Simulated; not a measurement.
# Ba2Sn: a trial structure relaxed

Where does Ba2Sn go from the start given, 2H molybdenite type (P6_3/mmc, No. 194)?

Computed with an electronic-structure code (DFT PBE, scalar-relativistic, plane waves, PAW, unless a step's input says otherwise).

**1. The structure to begin with**

Symmetry: P6_3/mmc, No. 194, hexagonal system. The conventional cell has a = 4.265 Å, b = 4.265 Å, c = 16.591 Å, α = 90.00°, β = 90.00°, γ = 120.00°. Around Ba (site symmetry 3m) lie 3 Sn at 3.19 Å. Around Sn (site symmetry -6m2) lie 6 Ba at 3.19 Å.

As a file:

```
Ba Sn
1.0
     4.26546    0.00000    0.00000
    -2.13273    3.69400    0.00000
     0.00000    0.00000   16.59089
Ba Sn
4 2
Direct
  0.33333 0.66667 0.62750
  0.66667 0.33333 0.12750
  0.33333 0.66667 0.87250
  0.66667 0.33333 0.37250
  0.33333 0.66667 0.25000
  0.66667 0.33333 0.75000
```

**2. A first look at the start**

input.yaml reads:

```yaml
crystal:
  lattice:
    - [4.2654601782, 0.0, 0.0]
    - [-2.1327300891, 3.6939968732, 0.0]
    - [0.0, 0.0, 16.5908909583]
  atoms:
    - { symbol: Ba, position: [0.3333333333, 0.6666666667, 0.6275] }
    - { symbol: Ba, position: [0.6666666667, 0.3333333333, 0.1275] }
    - { symbol: Ba, position: [0.3333333333, 0.6666666667, 0.8725] }
    - { symbol: Ba, position: [0.6666666667, 0.3333333333, 0.3725] }
    - { symbol: Sn, position: [0.3333333333, 0.6666666667, 0.25] }
    - { symbol: Sn, position: [0.6666666667, 0.3333333333, 0.75] }
basis:
  ecutwfc: 420
kpoints:
  mp_grid: { grid: [6, 6, 1] }
hamiltonian:
  xc: pbe
scf:
  occupations: { method: gaussian, width: 0.1 }
  lower_state_search: "off"
output:
  forces: true
  stress: true
  eigenvalues: true
```

Run with:

```sh
$ dft run input.yaml --threads 1 --pin off --max-ram 2560MiB --backend cpu --events-out ev --progress --plain --runs-dir out
```

The log of the run, cut to the lines that bear on the results:

```text
Warning: RAYON_NUM_THREADS=1 ignored (pool sized by the plan → 1); use --threads N
[...]
Pseudopotentials: kind: paw
Pseudopotential: Ba, paw, valence charge 10, recommended cutoff 420 eV (normal), Ba.paw
Pseudopotential: Sn, paw, valence charge 14, recommended cutoff 420 eV (normal), Sn.paw
Functional definition: PBE
[...]
Crystal: 6 atoms, lattice volume = 261.416 Å³
Basis set: ecut = 420 eV, 5089 PW (Γ), exchange–correlation on 60×60×240 points (8 copies of the dense FFT grid, shifted against one another)
Bands: 41, of which v1, the nominal top of the filled ones, is band 34 counted from 1 (33 counted from 0)
Symmetry: 24 space group operations
Space group: P63/mmc (ITA 194), of the structure as read, at distance tolerance 6.4e-5 Å
[...]
SCF converged after 8 iterations
Free energy (F): -35846.599398 eV
[...]
E sigma→0 (E₀):  -35846.577191 eV
Entropy (-TS):   -0.044414 eV (-7.402 meV/atom)
Fermi energy:    7.992064 eV
[...]
--- Forces (eV/Å), atoms counted from 1 ---
  atom   1  Ba     0.00000000     0.00000000    -1.42753616
  atom   2  Ba     0.00000000    -0.00000000    -1.42753616
  atom   3  Ba     0.00000000     0.00000000     1.42753616
  atom   4  Ba    -0.00000000    -0.00000000     1.42753616
  atom   5  Sn     0.00000000     0.00000000     0.00000000
  atom   6  Sn    -0.00000000    -0.00000000    -0.00000000
[...]
--- Stress (GPa, compression-positive) ---
        6.911036      -0.000000      -0.000000
       -0.000000       6.911036       0.000000
       -0.000000       0.000000       7.937952
  P = ⅓ Tr σ = 7.2533 GPa (72.533 kbar)
--- Band table (eV; the first three rows and the last of 7) ---
[...]
```

It took 5.2 s on 1 thread of Arm Neoverse V1, shared host; peak memory 0.47 GiB.

From the probe: pressure 7.3 GPa, largest force 1.43 eV/Å, gap on this mesh none (metal). Stress or forces are large, so a loose relaxation on a coarse mesh comes first.

(Continued in part 2 of 4.)
